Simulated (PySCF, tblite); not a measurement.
# C₂H₁₀BN₂P: geometry, infrared bands and NMR shifts

Wanted: the infrared bands and NMR shifts of C₂H₁₀BN₂P (`CNB(P)NC`), by calculation.

The runs use tblite 0.8.0 and PySCF 2.14.0, with density-fitted response routines of our own; the level of theory stands in each step. All values are computed, except where a source is named. Atoms are numbered from 0 throughout.

## Step 1: Starting geometry

16 atoms, charge 0, multiplicity 1; geometry from: force field or distance geometry start.

Bonds of the start (Å): C0–N1 1.46, N1–B2 1.53, B2–P3 1.94, B2–N4 1.54, N4–C5 1.46, C0–H6 1.12, C0–H7 1.11, C0–H8 1.11, N1–H9 1.03, P3–H10 1.45, P3–H11 1.47, N4–H12 1.04, C5–H13 1.12, C5–H14 1.10, C5–H15 1.10.

## Step 2: Geometry optimisation with GFN2-xTB

The job: settings as JSON, then the geometry in Å.

```
{"job": {"kind": "relax", "xc": "GFN2-xTB", "basis": "xTB"}, "charge": 0, "multiplicity": 1}
C      2.403500     0.141100    -0.008400
N      1.030400     0.296400    -0.490500
B      0.013200     0.006800     0.614600
P     -0.614400     1.400900     1.814200
N     -1.044300    -1.043400     0.246400
C     -1.755100    -0.642600    -0.964800
H      2.976500     0.968400    -0.503200
H      2.489500     0.191600     1.098400
H      2.777800    -0.825100    -0.411000
H      0.908100    -0.364600    -1.271700
H     -1.138800     2.530300     1.064600
H     -1.752100     0.911400     2.614000
H     -0.586900    -1.962900     0.083400
H     -1.346800     0.303400    -1.402300
H     -1.540400    -1.425600    -1.713600
H     -2.827700    -0.477100    -0.781500
```

The run is started by

```bash
$ OMP_NUM_THREADS=1 python probes_run.py task.json out
```

The driver reads the jobs from task.json and runs them one after another.

Standard output:

```text
step      E/eV     max force
  0    -514.66269    3.322
  1    -515.11215    2.224
  2    -515.55944    1.645
  3    -515.69813    1.236
  4    -515.82391    0.718
  5    -515.87640    0.835
  6    -515.96591    0.964
  7    -516.01181    0.676
  8    -516.06068    0.459
  9    -516.09436    0.447
 10    -516.13651    0.684
 11    -516.18527    0.738
 12    -516.24111    0.529
 13    -516.28774    0.436
 14    -516.32083    0.504
 15    -516.34919    0.497
 16    -516.37173    0.349
 17    -516.39546    0.341
 18    -516.42403    0.439
 19    -516.45558    0.416
 20    -516.48590    0.457
 21    -516.51030    0.370
 22    -516.53097    0.393
 23    -516.55287    0.375
 24    -516.57290    0.338
 25    -516.58693    0.245
 26    -516.59670    0.298
 27    -516.60350    0.273
 28    -516.61336    0.352
 29    -516.62351    0.387
 30    -516.63616    0.290
 31    -516.64228    0.165
 32    -516.64836    0.171
 33    -516.65397    0.201
 34    -516.65667    0.564
 35    -516.66711    0.280
 36    -516.67353    0.278
 37    -516.68399    0.807
 38    -516.69674    0.320
 39    -516.71118    0.304
 40    -516.75202    1.574
 41    -516.77727    0.349
 42    -516.79323    0.413
 43    -516.81297    1.501
 44    -516.83939    0.544
 45    -516.85925    0.295
 46    -516.88094    0.345
 47    -516.88955    0.343
 48    -516.90944    0.346
 49    -516.92348    0.365
 50    -516.93857    0.317
 51    -516.95045    0.292
 52    -516.96516    0.313
 53    -516.98502    0.401
 54    -517.01319    0.493
 55    -517.03880    0.525
 56    -517.05864    0.559
 57    -517.06988    0.675
 58    -517.10127    0.497
 59    -517.12785    0.447
 60    -517.18232    0.526
 61    -517.20572    0.338
 62    -517.23162    0.556
 63    -517.24584    0.572
 64    -517.26244    0.276
 65    -517.26985    0.242
 66    -517.27688    0.236
 67    -517.28275    0.121
 68    -517.28518    0.138
 69    -517.28684    0.124
 70    -517.28802    0.090
 71    -517.28891    0.071
 72    -517.28974    0.078
 73    -517.29072    0.070
 74    -517.29180    0.080
 75    -517.29297    0.090
 76    -517.29431    0.088
 77    -517.29583    0.082
 78    -517.29727    0.081
 79    -517.29855    0.086
 80    -517.29979    0.079
 81    -517.30111    0.125
 82    -517.30236    0.137
 83    -517.30331    0.099
 84    -517.30403    0.067
 85    -517.30476    0.066
 86    -517.30555    0.052
 87    -517.30631    0.064
 88    -517.30702    0.071
 89    -517.30775    0.066
 90    -517.30851    0.063
 91    -517.30924    0.062
 92    -517.30980    0.056
 93    -517.31020    0.041
 94    -517.31049    0.040
 95    -517.31074    0.041
 96    -517.31100    0.049
 97    -517.31135    0.052
 98    -517.31180    0.041
 99    -517.31224    0.045
100    -517.31252    0.039
101    -517.31268    0.029
102    -517.31279    0.021
103    -517.31291    0.023
104    -517.31301    0.024
105    -517.31311    0.029
106    -517.31324    0.035
107    -517.31346    0.044
108    -517.31383    0.059
109    -517.31438    0.068
110    -517.31503    0.073
111    -517.31568    0.065
112    -517.31618    0.055
113    -517.31657    0.039
114    -517.31683    0.040
115    -517.31702    0.035
116    -517.31716    0.033
117    -517.31736    0.036
118    -517.31768    0.036
119    -517.31810    0.040
120    -517.31856    0.043
121    -517.31899    0.045
122    -517.31929    0.039
123    -517.31946    0.024
124    -517.31954    0.017
125    -517.31957    0.018
126    -517.31961    0.011
127    -517.31963    0.011
128    -517.31966    0.012
129    -517.31969    0.013
130    -517.31972    0.015
131    -517.31976    0.017
132    -517.31979    0.016
133    -517.31980    0.013
134    -517.31982    0.015
135    -517.31985    0.019
136    -517.31991    0.022
137    -517.31998    0.022
138    -517.32005    0.020
139    -517.32010    0.016
140    -517.32015    0.015
141    -517.32018    0.017
142    -517.32022    0.015
143    -517.32025    0.015
144    -517.32030    0.023
145    -517.32035    0.031
146    -517.32043    0.034
147    -517.32053    0.031
148    -517.32065    0.024
149    -517.32079    0.029
150    -517.32100    0.046
151    -517.32121    0.064
152    -517.32124    0.064
153    -517.32164    0.040
154    -517.32179    0.023
155    -517.32191    0.030
156    -517.32202    0.028
157    -517.32218    0.030
158    -517.32233    0.017
159    -517.32241    0.024
160    -517.32240    0.030
161    -517.32246    0.010
162    -517.32247    0.012
163    -517.32249    0.011
164    -517.32249    0.009
```

The steps of the relaxation: (not every step is listed)

```csv
step,energy from step 0 (eV),largest force (eV/Å)
0,0.0000,3.3219
1,-0.4495,2.2240
2,-0.8967,1.6455
3,-1.0354,1.2356
4,-1.1612,0.7185
5,-1.2137,0.8353
6,-1.3032,0.9637
7,-1.3491,0.6755
8,-1.3980,0.4586
23,-1.8902,0.3750
38,-2.0340,0.3201
53,-2.3223,0.4010
68,-2.6225,0.1381
83,-2.6406,0.0993
98,-2.6491,0.0412
113,-2.6539,0.0393
128,-2.6570,0.0122
143,-2.6576,0.0149
158,-2.6596,0.0168
159,-2.6597,0.0241
160,-2.6597,0.0299
161,-2.6598,0.0103
162,-2.6598,0.0121
163,-2.6598,0.0112
164,-2.6598,0.0088
```

Distances of close pairs at the start and the end, largest changes first:

```csv
bond,before (Å),after (Å),change (Å)
N1–B2,1.530,1.399,-0.130
B2–N4,1.535,1.406,-0.129
P3–H11,1.474,1.386,-0.088
P3–H10,1.453,1.386,-0.067
N4–H12,1.040,1.008,-0.031
C5–H13,1.119,1.089,-0.031
C0–H6,1.121,1.096,-0.026
N1–H9,1.031,1.009,-0.022
```

The final coordinates are the input of the step that follows.

## Step 3: Infrared spectrum with GFN2-xTB

The job: settings as JSON, then the geometry in Å.

```
{"job": {"kind": "ir", "xc": "GFN2-xTB", "basis": "xTB"}, "charge": 0, "multiplicity": 1}
C      2.307189     0.463977    -0.047808
N      0.975002     0.032057    -0.393314
B     -0.148841     0.003925     0.439936
P      0.014730     0.547263     2.292668
N     -1.405347    -0.437994    -0.009622
C     -1.771032    -0.950000    -1.310709
H      2.584744     1.375730    -0.588790
H      2.350064     0.668905     1.022135
H      3.041380    -0.312830    -0.281581
H      0.902256    -0.260453    -1.355820
H      0.239385     1.889913     2.031595
H     -1.338235     0.761652     2.506243
H     -2.151927    -0.532357     0.661625
H     -1.087856    -0.564098    -2.065462
H     -1.736689    -2.045822    -1.340531
H     -2.782423    -0.630923    -1.571974
```

Standard output:

```text
mode    cm-1     km/mol
  1      72.8      0.38
  2     110.3      2.87
  3     126.3      2.98
  4     140.0      4.36
  5     159.6      0.39
  6     192.2      0.81
  7     201.9      0.37
  8     347.2      0.90
  9     381.1     14.62
 10     430.5      0.21
 11     521.8     68.25
 12     556.7    119.75
 13     598.8     16.23
 14     735.7      7.83
 15     767.7      6.68
 16     976.5     32.78
 17    1050.0     23.92
 18    1084.7      6.96
 19    1105.3     33.10
 20    1114.5      1.04
 21    1127.8     45.59
 22    1155.7     17.27
 23    1230.0     42.56
 24    1301.0     46.26
 25    1398.7     59.00
 26    1418.7     49.06
 27    1420.5      3.55
 28    1472.4    238.31
 29    1475.6      4.60
 30    1488.6      2.85
 31    1496.5      2.55
 32    1508.0    155.23
 33    2275.6    158.52
 34    2362.6    200.35
 35    2904.2     69.39
 36    2912.8     60.36
 37    2948.2     74.03
 38    2970.8     54.57
 39    3001.0     26.96
 40    3017.2     30.68
 41    3444.2      8.49
 42    3455.0      6.03
```

Which atoms move in the most intense modes:

```csv
cm⁻¹,km/mol,atoms
522,68.2,"H12 85 %, N4 11 %"
557,119.8,"H9 78 %, N1 14 %"
1472,238.3,"B2 23 %, N1 14 %, H6 14 %, H8 12 %"
1508,155.2,"H8 18 %, H6 18 %, B2 14 %, N1 13 %"
2276,158.5,"H10 49 %, H11 48 %"
2363,200.3,"H11 49 %, H10 48 %"
2904,69.4,H14 90 %
2948,74.0,"H8 79 %, H6 16 %"
```

## Step 4: NMR shieldings: PBE0/pcSseg-1

Same as in step 3 but for these lines:

```diff
@@ -1,2 +1,2 @@
-{"job": {"kind": "ir", "xc": "GFN2-xTB", "basis": "xTB"}, "charge": 0, "multiplicity": 1}
+{"job": {"kind": "nmr", "xc": "PBE0", "basis": "pcSseg-1"}, "charge": 0, "multiplicity": 1}
 C      2.307189     0.463977    -0.047808
```

Method: GIAO PBE0/pcSseg-1 NMR shielding, non-relativistic, gas phase.

Standard output:

```text
coarse grid: 13208 points
cycle   1  E = -557.4968672050  dE =  5.471e-01  |g| = 4.303e-01  |ddm| = 3.344e+00
cycle   2  E = -557.4852570416  dE =  1.161e-02  |g| = 5.036e-01  |ddm| = 8.541e-01
cycle   3  E = -557.5435007353  dE = -5.824e-02  |g| = 5.707e-02  |ddm| = 4.708e-01
cycle   4  E = -557.5441655258  dE = -6.648e-04  |g| = 2.023e-02  |ddm| = 6.840e-02
cycle   5  E = -557.5442551372  dE = -8.961e-05  |g| = 3.885e-03  |ddm| = 2.049e-02
cycle   6  E = -557.5442590153  dE = -3.878e-06  |g| = 1.067e-03  |ddm| = 6.175e-03
final grid: 121256 points
cycle   7  E = -557.5738540329  dE = -3.141e-05  |g| = 9.099e-03  |ddm| = 2.774e-02
cycle   8  E = -557.5738448468  dE =  9.186e-06  |g| = 1.110e-02  |ddm| = 1.738e-02
cycle   9  E = -557.5738744668  dE = -2.962e-05  |g| = 9.384e-04  |ddm| = 9.663e-03
cycle  10  E = -557.5738746447  dE = -1.779e-07  |g| = 1.630e-04  |ddm| = 6.337e-04
cycle  11  E = -557.5738746502  dE = -5.445e-09  |g| = 3.348e-05  |ddm| = 1.446e-04
cycle  12  E = -557.5738746504  dE = -2.076e-10  |g| = 1.486e-05  |ddm| = 3.565e-05
converged SCF energy = -557.5738746504

GIAO shielding tensors (ppm)
atom      isotropic    diamagn.    paramagn.     s11        s22        s33       span
  0 C      151.511     243.049     -91.538    131.034    139.442    184.056     53.022
  1 N      189.580     323.811    -134.230    119.131    218.705    230.906    111.775
  2 B       73.134     199.063    -125.929     50.749     64.062    104.590     53.842
  3 P      580.164     968.667    -388.504    488.595    611.519    640.377    151.782
  4 N      188.418     322.497    -134.079    144.493    193.670    227.090     82.597
  5 C      156.802     244.491     -87.688    130.990    153.519    185.898     54.908
  6 H       28.763      28.244       0.518     23.897     26.523     35.868     11.972
  7 H       28.904      29.510      -0.607     23.685     30.785     32.242      8.557
  8 H       28.743      27.867       0.876     23.800     26.534     35.894     12.094
  9 H       29.356      35.585      -6.229     20.354     30.979     36.735     16.381
 10 H       30.225      31.254      -1.029     25.246     28.342     37.086     11.841
 11 H       31.033      32.001      -0.968     25.816     29.107     38.175     12.358
 12 H       29.571      34.607      -5.035     20.071     32.098     36.544     16.472
 13 H       29.056      31.292      -2.235     24.395     29.004     33.771      9.376
 14 H       28.913      28.724       0.189     23.703     26.677     36.359     12.656
 15 H       28.997      28.274       0.724     24.018     27.073     35.901     11.883
```

Wall time 24 s (1 thread of Arm Neoverse V1, shared host); peak memory 0.74 GiB.

Shifts follow as δ = σ(reference) − σ, with reference shieldings (ppm) from runs at the same level and on the same kind of geometry: 1H TMS 31.72, 13C TMS 186.9, 15N NH3 267.7, 31P H3PO4 318.4, 11B BF3·OEt2 100.1. The references are single molecules in the gas phase, so shifts against H2O, NH3 or PH3 are not on the usual liquid scales. Atoms listed in one row are averaged.

```csv
atoms,environment,σ (ppm),δ (ppm),δ scaled to CDCl3
"C0, C5",methyl carbon bonded to N,154.2,32.8,30.1
"H6, H7, H8, H13, H14, H15",hydrogen on a methyl carbon bonded to N,28.90,2.82,2.76
"H9, H12","hydrogen on a nitrogen bonded to C, B",29.46,2.25,–
"H10, H11",hydrogen on a phosphorus bonded to B,30.63,1.09,–
"N1, N4","nitrogen bonded to C, B, H",189.0,78.7,–
B2,"boron bonded to 2 N, P",73.1,26.9,–
P3,"phosphorus bonded to B, 2 H",580.2,-261.8,–
```

The scaled column applies a straight-line fit of computed shieldings to shifts measured in CDCl3 (root-mean-square error 0.16 ppm for H, 1.9 ppm for C).

The run also stored atomic charges by several schemes (e):

```csv
atoms,Mulliken,IAO,Hirshfeld,ESP fit
"C0, C5",-0.10,-0.29,-0.06,-0.23
"N1, N4",-0.55,-0.41,-0.19,-0.49
B2,0.39,0.10,0.11,0.36
P3,-0.20,0.00,-0.04,-0.43
```

Mayer bond orders: C0–N1 0.98, N1–B2 1.20, B2–P3 0.98, B2–N4 1.21, N4–C5 0.97.

Orbitals, density, ELF and potential are computed afterwards from the orbital file.

Frontier orbitals at PBE0/pcSseg-1, with the share of their density that lies nearest to each atom:

```csv
orbital,energy (eV),lies on
HOMO,-6.38,"N1, N4 about 34 % each"
LUMO,1.04,H11 19 %; P3 12 %; H12 12 %
```

ELF in a plane through or near 9 of the atoms.

Values, 10 rows by 14 columns:
```
0.00 0.00 0.00 0.00 0.00 0.00 0.00 0.00 0.00 0.00 0.00 0.00 0.00 0.00
0.00 0.00 0.00 0.00 0.00 0.02 0.05 0.32 0.03 0.00 0.00 0.00 0.00 0.00
0.00 0.00 0.00 0.03 0.23 0.47 0.77 1.00 0.93 0.00 0.00 0.00 0.00 0.00
0.00 0.00 0.00 0.05 0.42 0.49 0.20 0.56 0.03 0.87 0.23 0.00 0.00 0.00
0.00 0.00 0.02 0.65 0.31 0.11 0.83 0.17 0.60 0.87 0.05 0.03 0.00 0.00
0.00 0.00 0.05 0.86 0.95 0.58 0.71 0.41 0.48 0.68 0.71 0.71 0.08 0.00
0.00 0.00 0.01 0.36 0.72 0.43 0.91 0.86 0.30 0.83 0.40 0.09 0.00 0.00
0.00 0.00 0.00 0.08 0.19 0.01 0.33 0.30 0.02 0.21 0.01 0.00 0.00 0.00
0.00 0.00 0.00 0.00 0.00 0.00 0.00 0.00 0.00 0.00 0.00 0.00 0.00 0.00
0.00 0.00 0.00 0.00 0.00 0.00 0.00 0.00 0.00 0.00 0.00 0.00 0.00 0.00
```
The map spans 11.5 Å across and 11.1 Å up, centred on the molecule. Atoms in the plane (x, y in Å): C0 (-2.2, -0.9), N1 (-0.7, -0.7), B2 (0.0, 0.4), N4 (1.4, 0.5), C5 (2.3, -0.7), H7 (-2.6, 0.1), H9 (-0.3, -1.6), H11 (0.1, 2.9), H12 (1.9, 1.3).

log10 of the density (e/Å³) in the same plane.

Ten even steps from ' ' (-4.0) to '@' (1.6):
```
                                                        
                    ............                        
              ....::::----------::..                    
            ..::----======++++==--::..                  
          ..::--==++++++******++==--::..                
          ::----++****########**==----::....            
        ..::--==++**##%%%%****++==++++==--::            
        ..::----==++****##****++****##++==--::..        
      ..::--==++++++++****########%%##**====--::..      
      ..--==++******++****%%%%##%%@@##**++++==--::..    
      ::--==**##############******########**++==--..    
      ::--==****@@@@##%%@@##**++++**##%%##**++==--..    
      ..--==++**####****####**++++********++==--::..    
      ..::--==++++++++++****++====++++++====--::..      
        ..::--======----====--------------::....        
          ..::::::::........................            
                                                        
                                                        
                                                        
                                                        
```
The map spans 11.5 Å across and 11.1 Å up, centred on the molecule. Atoms in the plane (x, y in Å): C0 (-2.2, -0.9), N1 (-0.7, -0.7), B2 (0.0, 0.4), N4 (1.4, 0.5), C5 (2.3, -0.7), H7 (-2.6, 0.1), H9 (-0.3, -1.6), H11 (0.1, 2.9), H12 (1.9, 1.3).

On the surface of density 0.002 e/bohr³ the electrostatic potential runs from -1.39 V near P3 to 1.54 V near H9.

## Step 5: What came out

| quantity | value |
| --- | --- |
| strongest single infrared mode (GFN2-xTB) | 1472 cm⁻¹, 238 km/mol |
| zero-point energy (GFN2-xTB) | 80.7 kcal/mol |
| 13C shifts against TMS (PBE0/pcSseg-1) | 32.8 ppm |
| 1H shifts against TMS (PBE0/pcSseg-1) | 2.82, 2.25, 1.09 ppm |
| 15N shifts against NH3 (PBE0/pcSseg-1) | 78.7 ppm |
| 11B shifts against BF3·OEt2 (PBE0/pcSseg-1) | 26.9 ppm |
| 31P shifts against H3PO4 (PBE0/pcSseg-1) | -261.8 ppm |
| surface potential, least and greatest | -1.39 V and 1.54 V |

What this shows: Over 164 steps the energy fell by 2.660 eV; of the bonded pairs, N1–B2 (with another pair as far) changed most, 1.530 to 1.399 Å. All 42 modes are real, so the xTB geometry is a minimum. Unscaled tight-binding wavenumbers are off by several per cent, some by more. Its intensities can rank the bands wrongly. H6, H7, H8, H13, H14, H15 (mean) (hydrogen on a methyl carbon bonded to N) lies farthest downfield among hydrogen, at 2.82 ppm; its carbon carries N, which withdraws density. At PBE0/pcSseg-1: The widest tensor belongs to P3: span 152 ppm, with a paramagnetic part of -389 ppm.
